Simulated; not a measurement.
# Li started on a Ga site and Li started on a Ga site in perovskite LaGaO3, 40 atoms, charge 0

Wanted: geometry and frontier levels of the defect cell, compared across PBEsol, HSE06 and r²SCAN.

All numbers are computed with an electronic-structure code (PAW, plane waves).

**1. The system as built**

40 atoms (8 La, 2 Li, 6 Ga, 24 O); a = 7.729 Å, b = 7.729 Å, c = 7.729 Å, α = 90.00°, β = 90.00°, γ = 90.00°. All atoms were shaken off their sites by about 0.02 Å along each axis. Defect site 1: (0.250, 0.250, 0.250). Defect site 2: (0.750, 0.750, 0.750).

The runs, in order: (2) PBEsol relaxation at the single k point (¼, ¼, ¼), on 8 threads of Arm Neoverse-V2; (3) HSE06 single point at the single k point (¼, ¼, ¼), on 8 threads of Arm Neoverse-V2; (4) r²SCAN single point at the single k point (¼, ¼, ¼), on 8 threads of Arm Neoverse-V2.

**2. PBEsol relaxation in the fixed cell**

in.yaml reads:

```yaml
crystal:
  lattice:
    - [7.729308, 0.000000, 0.000000]
    - [0.000000, 7.729308, 0.000000]
    - [0.000000, 0.000000, 7.729308]
  atoms:
    - { symbol: La, position: [0.001583, 0.002222, 0.001375] }
    - { symbol: La, position: [0.998614, 0.001996, 0.499072] }
    - { symbol: La, position: [0.998760, 0.496114, 0.000975] }
    - { symbol: La, position: [0.997929, 0.500529, 0.502408] }
    - { symbol: La, position: [0.500382, 0.999467, 0.000889] }
    - { symbol: La, position: [0.498634, 0.005424, 0.499806] }
    - { symbol: La, position: [0.502316, 0.499785, 0.000326] }
    - { symbol: La, position: [0.501685, 0.501493, 0.499418] }
    - { symbol: Li, position: [0.247364, 0.250394, 0.249572] }
    - { symbol: Li, position: [0.747859, 0.751080, 0.748379] }
    - { symbol: Ga, position: [0.249444, 0.249045, 0.745644] }
    - { symbol: Ga, position: [0.250124, 0.748056, 0.251286] }
    - { symbol: Ga, position: [0.250496, 0.746170, 0.746917] }
    - { symbol: Ga, position: [0.750958, 0.246815, 0.251781] }
    - { symbol: Ga, position: [0.750343, 0.253608, 0.751059] }
    - { symbol: Ga, position: [0.751258, 0.752841, 0.255143] }
    - { symbol: O, position: [0.247272, 0.248573, 0.996038] }
    - { symbol: O, position: [0.251377, 0.247273, 0.502719] }
    - { symbol: O, position: [0.250418, 0.751559, 0.002831] }
    - { symbol: O, position: [0.245319, 0.746818, 0.499472] }
    - { symbol: O, position: [0.751441, 0.254679, 0.999378] }
    - { symbol: O, position: [0.749148, 0.248853, 0.500455] }
    - { symbol: O, position: [0.752988, 0.749086, 0.998109] }
    - { symbol: O, position: [0.754847, 0.745421, 0.501254] }
    - { symbol: O, position: [0.999782, 0.254278, 0.252349] }
    - { symbol: O, position: [0.006374, 0.255061, 0.748483] }
    - { symbol: O, position: [0.998129, 0.747847, 0.254229] }
    - { symbol: O, position: [0.998127, 0.747636, 0.746442] }
    - { symbol: O, position: [0.497728, 0.252743, 0.248436] }
    - { symbol: O, position: [0.502530, 0.252553, 0.752864] }
    - { symbol: O, position: [0.504453, 0.755358, 0.252185] }
    - { symbol: O, position: [0.498690, 0.749211, 0.750209] }
    - { symbol: O, position: [0.246740, 0.000639, 0.255452] }
    - { symbol: O, position: [0.247616, 0.004222, 0.749553] }
    - { symbol: O, position: [0.249936, 0.508313, 0.249857] }
    - { symbol: O, position: [0.253959, 0.500555, 0.746183] }
    - { symbol: O, position: [0.749330, 0.000111, 0.250904] }
    - { symbol: O, position: [0.748753, 0.999114, 0.747612] }
    - { symbol: O, position: [0.745603, 0.501174, 0.247445] }
    - { symbol: O, position: [0.750524, 0.501507, 0.744443] }
  symmetry: { detect: false }
kpoints:
  mp_grid: { grid: [1, 1, 1], shift: [0.25, 0.25, 0.25] }
hamiltonian:
  xc: pbesol
scf:
  occupations: { method: fermi_dirac, width: 0.01 }
relax:
  f_tol: 0.03
  max_steps: 80
  escape_saddle: false
  adjacent_minimum: "off"
output:
  forces: true
  eigenvalues: true
  populations: true
  write_density: true
  write_potential: true
  elf: true
  volumetric_format: npy
```

Started as:

```sh
$ dft run in.yaml --threads 8 --pin off --max-ram 13300MiB --runs-dir r --events-out ev --progress --plain
```

Standard output:

```text
La: projections on atomic orbitals take those of the free atom [Kr 4d10] 4f0 5s2 5p6 5d1 6s2, of charge +0.00 (hamiltonian.pseudopotentials.projection_atoms); the dataset's partial waves leave at most 1.9e-5 of an orbital's norm unspanned inside its sphere
Pseudopotentials: kind: paw
Functional definition: PBEsol
  exchange = pbesol_x
  correlation = pbesol_c
Crystal: 40 atoms, lattice volume = 461.766 Å³
Basis set: ecut = 420 eV, 9045 PW (Γ), exchange–correlation on 108×108×108 points (8 copies of the dense FFT grid, shifted against one another)
Bands: 198, of which v1, the nominal top of the filled ones, is band 158 counted from 1 (157 counted from 0)
Symmetry: 1 space group operations
k-points: 1
Non-local potential: La, projectors of the file, l = 0: 3, l = 1: 2, l = 2: 2, l = 3: 3
Non-local potential: Li, projectors of the file, l = 0: 3, l = 1: 2, l = 2: 1
Non-local potential: Ga, projectors of the file, l = 0: 2, l = 1: 2, l = 2: 3, l = 3: 1
Non-local potential: O, projectors of the file, l = 0: 2, l = 1: 2, l = 2: 1
PAW form: soft (Blöchl's): semilocal exchange-correlation on the pseudo side does not see the compensation charge
PAW frozen core: La, regenerated for the run's functional, and the local potential with it (the file was generated under x = pbe(κ = 0.804, μ = 0.2195149727645171), c = pbe(β = 0.06672455060314922))
PAW frozen core: Ga, regenerated for the run's functional, and the local potential with it (the file was generated under x = pbe(κ = 0.804, μ = 0.2195149727645171), c = pbe(β = 0.06672455060314922))
PAW frozen core: O, regenerated for the run's functional, and the local potential with it (the file was generated under x = pbe(κ = 0.804, μ = 0.2195149727645171), c = pbe(β = 0.06672455060314922))
PAW one-centre angular grid: La, 590 points (default); XC on 64 Gauss nodes
PAW one-centre angular grid: Li, 110 points (default); XC on 64 Gauss nodes
PAW one-centre angular grid: Ga, 590 points (default); XC on 64 Gauss nodes
PAW one-centre angular grid: O, 110 points (default); XC on 64 Gauss nodes
Initial density: superposition of atomic densities (neutral atoms: chi_scale 0, normalization atom), corrected by the library's trained network
Initial wavefunctions: pseudopotential atomic-orbital guess
Functional: x = pbesol(κ = 0.804, μ = 0.12345679012345678), c = pbesol(β = 0.046)
SCF iter   1: F=—  HF=-85655.693036 eV  |F-HF|=—  |Δ(HF+E_count)|=         —  Δρ=2.41e-2  dr2=2.37e0  ethr=1.77e-3  ⟨swp⟩=5.0  Hψ=660  notcnv=0
preconditioner: auto → Resta (q_TF=auto, 2.561 Å⁻¹)  ε∞=6.9  [insulator: Δε(μ)=0.197 eV  Ē_g=12.289 eV  σ=0.010 eV  W_gap=1.00  n_scr=122 (ndim 8)  ℏωp=29.7 eV  f_vac=0.000  D(μ)=0.02/eV (n_scr^D=0)  ε∞_Penn≈6.9]
SCF iter   2: F=—  HF=-85655.159618 eV  |F-HF|=—  |Δ(HF+E_count)|=   5.33e-1  Δρ=6.95e-3  dr2=9.79e-2  ethr=7.52e-4  ⟨swp⟩=2.0  Hψ=312  notcnv=0  defer=26
SCF iter   3: F=—  HF=-85655.135209 eV  |F-HF|=—  |Δ(HF+E_count)|=   2.44e-2  Δρ=3.19e-3  dr2=3.14e-2  ethr=3.10e-5  ⟨swp⟩=8.0  Hψ=205  notcnv=0  defer=26
SCF iter   4: F=—  HF=-85655.124965 eV  |F-HF|=—  |Δ(HF+E_count)|=   1.02e-2  Δρ=5.05e-4  dr2=1.31e-3  ethr=9.94e-6  ⟨swp⟩=9.0  Hψ=365  notcnv=0  defer=27
SCF iter   5: F=—  HF=-85655.125913 eV  |F-HF|=—  |Δ(HF+E_count)|=   9.49e-4  Δρ=3.06e-4  dr2=3.36e-4  ethr=4.14e-7  ⟨swp⟩=2.0  Hψ=386  notcnv=0  defer=27
SCF iter   6: F=—  HF=-85655.125812 eV  |F-HF|=—  |Δ(HF+E_count)|=   1.01e-4  Δρ=9.81e-5  dr2=5.05e-5  ethr=1.06e-7  ⟨swp⟩=3.0  Hψ=381  notcnv=0  defer=27
SCF iter   7: F=-85655.125806 eV  HF=-85655.125807 eV  |F-HF|=1.37e-6  |Δ(HF+E_count)|=   5.33e-6  Δρ=2.67e-5  dr2=3.67e-6  ethr=7.12e-9  ⟨swp⟩=19.0  Hψ=2057  notcnv=0
SCF 1 converged in 7 iterations: F = -85655.125806 eV  dr2 = 3.67e-6
relax step   1: F+E_penalty+E_count = -85655.12580577 eV  Δ(F+E_penalty+E_count) = +0.000e0 eV  max|allowed force component| = 1.361e0 eV/Å  Δτ_max = 0.0000 Å  (7 SCF iters, dr2 threshold 2.25e-5 eV, accepted)
[... from here on, the SCF cycles and remarks between the steps are left out ...]
relax step   2: F+E_penalty+E_count = -85655.30149850 eV  Δ(F+E_penalty+E_count) = -1.757e-1 eV  max|allowed force component| = 6.825e-1 eV/Å  Δτ_max = 0.0920 Å  (8 SCF iters, dr2 threshold 1.00e-4 eV, accepted)
relax step   3: F+E_penalty+E_count = -85655.65046397 eV  Δ(F+E_penalty+E_count) = -3.490e-1 eV  max|allowed force component| = 8.167e-1 eV/Å  Δτ_max = 0.2000 Å  (8 SCF iters, dr2 threshold 2.91e-5 eV, accepted)
relax step   4: F+E_penalty+E_count = -85656.55123912 eV  Δ(F+E_penalty+E_count) = -9.008e-1 eV  max|allowed force component| = 4.610e-1 eV/Å  Δτ_max = 0.2000 Å  (7 SCF iters, dr2 threshold 1.00e-4 eV, accepted)
relax step   5: F+E_penalty+E_count = -85656.81383995 eV  Δ(F+E_penalty+E_count) = -2.626e-1 eV  max|allowed force component| = 5.414e-1 eV/Å  Δτ_max = 0.1957 Å  (7 SCF iters, dr2 threshold 6.77e-5 eV, accepted)
relax step   6: F+E_penalty+E_count = -85657.10661739 eV  Δ(F+E_penalty+E_count) = -2.928e-1 eV  max|allowed force component| = 2.374e-1 eV/Å  Δτ_max = 0.2000 Å  (7 SCF iters, dr2 threshold 9.34e-5 eV, accepted)
relax step   7: F+E_penalty+E_count = -85657.20678698 eV  Δ(F+E_penalty+E_count) = -1.002e-1 eV  max|allowed force component| = 1.999e-1 eV/Å  Δτ_max = 0.2000 Å  (7 SCF iters, dr2 threshold 1.08e-5 eV, accepted)
relax step   8: F+E_penalty+E_count = -85657.26083625 eV  Δ(F+E_penalty+E_count) = -5.405e-2 eV  max|allowed force component| = 1.111e-1 eV/Å  Δτ_max = 0.0848 Å  (6 SCF iters, dr2 threshold 7.69e-6 eV, accepted)
relax step   9: F+E_penalty+E_count = -85657.26376438 eV  Δ(F+E_penalty+E_count) = -2.928e-3 eV  max|allowed force component| = 1.110e-1 eV/Å  Δτ_max = 0.0189 Å  (6 SCF iters, dr2 threshold 3.82e-6 eV, accepted)
relax step  10: F+E_penalty+E_count = -85657.26485497 eV  Δ(F+E_penalty+E_count) = -1.091e-3 eV  max|allowed force component| = 1.177e-1 eV/Å  Δτ_max = 0.0489 Å  (6 SCF iters, dr2 threshold 3.81e-6 eV, accepted)
relax step  11: F+E_penalty+E_count = -85657.27122952 eV  Δ(F+E_penalty+E_count) = -6.375e-3 eV  max|allowed force component| = 5.293e-2 eV/Å  Δτ_max = 0.0252 Å  (6 SCF iters, dr2 threshold 1.38e-5 eV, accepted)
relax step  12: F+E_penalty+E_count = -85657.27271838 eV  Δ(F+E_penalty+E_count) = -1.489e-3 eV  max|allowed force component| = 2.232e-2 eV/Å  Δτ_max = 0.0096 Å  (7 SCF iters, accepted)
SCF converged after 7 iterations
Free energy (F): -85657.272718 eV
Harris-Foulkes:  -85657.272718 eV  (|F-HF|=1.92e-8)
Internal energy: -85657.265217 eV  (E = F + TS)
E sigma→0 (E₀):  -85657.268967 eV
Entropy (-TS):   -0.007502 eV (-0.188 meV/atom)
Fermi energy:    10.449344 eV
--- Per-component energies (eV) ---
  E_band       = 216.030206
  E_kinetic    = 6502.031390
  E_local      = -20861.119766  (includes V_loc(G=0)·N_el)
  E_nonlocal   = 4487.389002
  E_hartree    = 8936.104838
  E_xc         = -3298.892648
  E_vxc        = -3815.863351  (∫ρ·V_xc dr)
  E_paw        = -58082.288807  (= ΣΔE_a)
  E_vpaw       = -3968.670099  (= ΣTr[D̂ρ^β])
  E_aug_tail   = 0.057783  (compensation charges beyond the density's cutoff)
  E_ewald      = -23347.927861
  E_core_change = 7.380852  (= ΣΔE_core)
  E_smearing   = -0.007502  (= −TS)
  E_closure    = -0.000000  (closes the sum)
  Σ components = -85657.272718   (vs F -85657.272718, Δ=0.00e0)
--- Forces (eV/Å), atoms counted from 1 ---
  atom   1  La    -0.01932647     0.00692217     0.01574691
  atom   2  La    -0.01449759     0.00109590    -0.02200184
  atom   3  La    -0.01279268    -0.00792334     0.01133404
  atom   4  La    -0.01156127    -0.00178031    -0.00804062
  atom   5  La     0.01188682     0.00312006     0.01466937
  atom   6  La     0.01280254     0.00513058    -0.01783787
  atom   7  La     0.01384233    -0.00150371     0.02231966
  atom   8  La     0.01813792    -0.00617969    -0.01760640
  atom   9  Li     0.00096986     0.00007647    -0.00086977
  atom  10  Li     0.00060147    -0.00144368    -0.00027814
  atom  11  Ga    -0.00033687     0.00157751     0.00119237
  atom  12  Ga     0.00200870     0.00038094     0.00146126
  atom  13  Ga    -0.00167947    -0.00135596    -0.00008960
  atom  14  Ga    -0.00332008     0.00092953     0.00084477
  atom  15  Ga     0.00065866     0.00063348    -0.00043887
  atom  16  Ga    -0.00329864     0.00025335     0.00046210
  atom  17  O      0.00197422    -0.00082544     0.00190279
  atom  18  O     -0.00206911     0.00137565    -0.00259611
  atom  19  O      0.00055834    -0.00586490    -0.00058434
  atom  20  O     -0.00070006     0.00520727    -0.00015792
  atom  21  O      0.00895231     0.00272795     0.00135905
  atom  22  O     -0.00799835    -0.00260557    -0.00206349
  atom  23  O     -0.00474562    -0.00092927    -0.00087854
  atom  24  O      0.00496163     0.00126834     0.00238181
  atom  25  O      0.00138187    -0.00286396     0.00363108
  atom  26  O      0.00013997    -0.00532003     0.00155589
  atom  27  O     -0.00278294    -0.00768938    -0.00073798
  atom  28  O     -0.00034913     0.00471592    -0.00001589
  atom  29  O      0.00034301     0.00311061    -0.00493658
  atom  30  O     -0.00099940     0.00310714    -0.00243036
  atom  31  O      0.00296491     0.00847682     0.00094217
  atom  32  O      0.00210337    -0.00468516     0.00116890
  atom  33  O     -0.00378682     0.00387978    -0.00381497
  atom  34  O      0.00045350    -0.00050164     0.00588414
  atom  35  O      0.00222810    -0.00286456     0.00383592
  atom  36  O      0.00020136     0.00045338    -0.00606666
  atom  37  O      0.00975515     0.00140230     0.00141482
  atom  38  O      0.00297879    -0.00201716    -0.00033020
  atom  39  O     -0.00670182    -0.00237211    -0.00129592
  atom  40  O     -0.00292945     0.00286505     0.00098267
  max |Σ_I F_I| component: 2.91e-5 eV/Å
--- Band table (eV) ---
  k-point 0: bands = [... 146 lower levels ..., "9.8990", "9.9756", "10.0483", "10.0579", "10.0895", "10.1107", "10.2028", "10.2624", "10.2686", "10.3512", "10.3854", "10.4181", "10.4806", "10.5124", "15.3218", "15.3952", "15.4555", "15.4604", "15.4666", "15.4761", "15.4845", "15.4954", "15.5076", "15.5272", ... 28 higher levels ...]
--- Relaxed structure (12 steps of the walk, 12 accepted, 0 SCFs on fresh bases) ---
  F+E_penalty+E_count = -85657.27271838 eV   max|allowed force component| = 2.232e-2 eV/Å
  atoms:
    - { symbol: La, position: [0.006349322678471208, 0.016030185973972332, -0.012838799106956818] }
    - { symbol: La, position: [1.0053099696021361, 0.015113111069875573, 0.47523817560692155] }
[... 6 atoms left out ...]
    - { symbol: Li, position: [0.2499406333354141, 0.25067723555914806, 0.25007959809827274] }
    - { symbol: Li, position: [0.749970067877198, 0.7507468470328863, 0.7499998114125151] }
[... 6 atoms left out ...]
    - { symbol: O, position: [0.2105717956138011, 0.27975162110395624, 0.9923158618250889] }
[... 1 atom left out ...]
    - { symbol: O, position: [0.29228765994368894, 0.7201589326908323, 0.00025005290255981845] }
[... 1 atom left out ...]
    - { symbol: O, position: [0.7923485317132738, 0.2798524574064554, 0.9996468681004851] }
[... 1 atom left out ...]
    - { symbol: O, position: [0.7089659474905067, 0.7225371373768512, 1.0078607797756938] }
[... 9 atoms left out ...]
    - { symbol: O, position: [0.21293086167819644, -0.005692843049580749, 0.2197900268740271] }
    - { symbol: O, position: [0.29038425153591807, 0.0002934302628677472, 0.7816327924483838] }
[... 2 atoms left out ...]
    - { symbol: O, position: [0.7918596730756309, 0.0005680088545816965, 0.21914857007561703] }
    - { symbol: O, position: [0.7106473018015868, 1.0077168056501224, 0.7766981654606488] }
[... 2 atoms left out; the next input holds them all, rounded ...]
--- Löwdin populations: 40 sites ---
  site symbol       q [e]
     0     La      9.9994
     1     La     10.0118
     2     La     10.0131
     3     La     10.0040
     4     La     10.0040
     5     La     10.0132
     6     La     10.0119
     7     La      9.9994
     8     Li      2.2709
     9     Li      2.2710
    10     Ga     12.1542
    11     Ga     12.1537
    12     Ga     12.1536
    13     Ga     12.1540
    14     Ga     12.1541
    15     Ga     12.1548
    16      O      6.5677
    17      O      6.5677
    18      O      6.5558
    19      O      6.5557
    20      O      6.5521
    21      O      6.5520
    22      O      6.5670
    23      O      6.5670
    24      O      6.5583
    25      O      6.5554
    26      O      6.5519
    27      O      6.5563
    28      O      6.5582
    29      O      6.5555
    30      O      6.5519
    31      O      6.5562
    32      O      6.5735
    33      O      6.5680
    34      O      6.5736
    35      O      6.5680
    36      O      6.5557
    37      O      6.5730
    38      O      6.5556
    39      O      6.5728
  spilling = 0.003190 (of n_electrons = 316.000000)
```

Run time: 48 s. Hardware: 8 threads of Arm Neoverse-V2, shared host; peak memory 0.92 GiB.

Step by step:

| accepted step | energy change (eV) | largest force component (eV/Å) | SCF cycles |
| --- | --- | --- | --- |
| 1 | 0.000 | 1.361 | 7 |
| 2 | -0.176 | 0.683 | 8 |
| 3 | -0.525 | 0.817 | 8 |
| 4 | -1.425 | 0.461 | 7 |
| 5 | -1.688 | 0.541 | 7 |
| 6 | -1.981 | 0.237 | 7 |
| 7 | -2.081 | 0.200 | 7 |
| 8 | -2.135 | 0.111 | 6 |
| 9 | -2.138 | 0.111 | 6 |
| 10 | -2.139 | 0.118 | 6 |
| 11 | -2.145 | 0.053 | 6 |
| 12 | -2.147 | 0.022 | 7 |

Largest shifts, less the median shift:

| atom | shift (Å) | dx | dy | dz |
| --- | --- | --- | --- | --- |
| O26 | 0.450 | -0.047 | -0.367 | -0.256 |
| O28 | 0.433 | 0.075 | 0.232 | 0.358 |
| O27 | 0.428 | 0.019 | -0.314 | -0.290 |
| O34 | 0.415 | 0.333 | -0.030 | 0.247 |
| O37 | 0.412 | 0.331 | 0.004 | -0.246 |
| O29 | 0.410 | 0.080 | -0.253 | -0.313 |
| O19 | 0.407 | 0.326 | -0.243 | -0.021 |
| O36 | 0.404 | -0.341 | 0.005 | -0.216 |

Distances from the placed atom Li9:

| atom | before (Å) | after (Å) | own shift (Å) |
| --- | --- | --- | --- |
| O33 | 1.931 | 2.016 | 0.383 |
| O35 | 1.994 | 2.016 | 0.371 |
| O18 | 1.957 | 2.027 | 0.356 |
| O17 | 1.960 | 2.028 | 0.373 |
| O25 | 1.914 | 2.033 | 0.376 |
| O29 | 1.935 | 2.033 | 0.409 |
| La7 | 3.363 | 3.149 | 0.225 |
| La2 | 3.332 | 3.149 | 0.217 |

At the single k point (¼, ¼, ¼) the filled levels end at 10.418 eV and the empty ones begin at 10.481 eV, a spacing of 0.06 eV.

Density in a lattice plane of the grid's cell (edges 7.73 and 7.73 Å, at 0.251 of the third edge), which holds Li and Ga.

Values in e/Å³, 12 rows by 12 columns:
```
 0.08  0.20  1.26  1.40  0.24  0.14  0.26  0.14  0.21  1.11  1.04  0.19
 0.38  0.23  0.48  1.80  0.44  0.77  3.04  0.77  0.44  1.78  0.45  0.23
 4.04  1.02  1.78 52.37  1.77  1.02  4.06  1.01  1.78 52.37  1.77  1.00
 3.01  0.77  0.44  1.79  0.48  0.23  0.38  0.23  0.45  1.77  0.43  0.77
 0.26  0.14  0.24  1.40  1.26  0.20  0.08  0.19  1.04  1.10  0.21  0.14
 0.07  0.07  0.35  4.58  4.23  0.34  0.08  0.38  4.58  4.42  0.33  0.07
 0.37  0.16  0.16  0.78  0.71  0.14  0.07  0.18  1.01  1.05  0.22  0.21
 4.35  0.73  0.10  0.34  0.10  0.14  0.32  0.23  0.45  1.78  0.48  1.28
 4.30  0.72  0.34  9.33  0.34  0.72  4.28  1.34  1.79 52.40  1.79  1.35
 0.32  0.14  0.10  0.34  0.10  0.73  4.31  1.27  0.48  1.77  0.45  0.23
 0.07  0.14  0.71  0.78  0.16  0.15  0.37  0.21  0.22  1.06  1.02  0.18
 0.08  0.34  4.26  4.60  0.35  0.07  0.07  0.07  0.33  4.45  4.60  0.38
```
Columns run along the first of these edges and rows up along the second, over one cell in 12 and 12 even steps from the bottom left corner. Atoms in the plane (fractional): Li at (0.25, 0.25), Ga at (0.25, 0.75), Ga at (0.75, 0.25), Ga at (0.75, 0.75).

ELF in the same plane.

Ten even steps from ' ' (0.01) to '@' (0.92):
```
  ..==%%%%##%%%%==    ......    ==%%%%%%%%%%==..
    ..==##%%##==::  ::**##**--  ..--**##**==..  
==::....::::::....::**%%@@%%**::..............::
%%%%++....      ..::%%%%##%%%%::..      ....++%%
%%%%##::..      ..::##%%%%%%##::..      ..::##%%
##%%%%::..      ....++%%%%%%++....      ..::%%%%
@@%%**::....::::::....::==::..............::**%%
##**::  ::==##%%##==..      ..==**##**--..  --**
....    ==%%%%##%%%%==..  ..==%%%%%%%%%%==    ..
      ..**%%##++%%%%++..  ..**@@##++##%%++..    
::..    ==%%@@%%%%%%==    ..==%%%%%%%%##--    ..
##**--  ..++##%%##==..      ..==****++--....==##
%%%%##--              ::--::..............--##%%
++%%%%==  ==%%==  ..++%%%%%%++::..      ..==%%##
%%%%%%--..@@@@@@..--%%%%%%%%%%--..      ..--%%%%
%%%%++..  ==%%==  ==%%%%++##%%==..      ..::++%%
--::              ::##%%%%%%##--..............::
    ..==##%%##++..  --**####==....--++****==..  
    ==%%%%%%@@%%==    ..::..    --##%%%%%%%%==..
  ..++%%%%++##%%**..          ..++%%##++##@@**..
```
Columns run along the first of these edges and rows up along the second, over one cell in 24 and 20 even steps from the bottom left corner. Atoms in the plane (fractional): Li at (0.25, 0.25), Ga at (0.25, 0.75), Ga at (0.75, 0.25), Ga at (0.75, 0.75).

Both are smooth fields of the valence electrons: close to the nuclei they are not physical.

Outside the cores ELF peaks at 0.86 beside O, off the lines to its neighbours, 0.6 Å from O; 0.86 in the shell around O, 0.6 Å from O.

(Continued in part 2 of 3.)
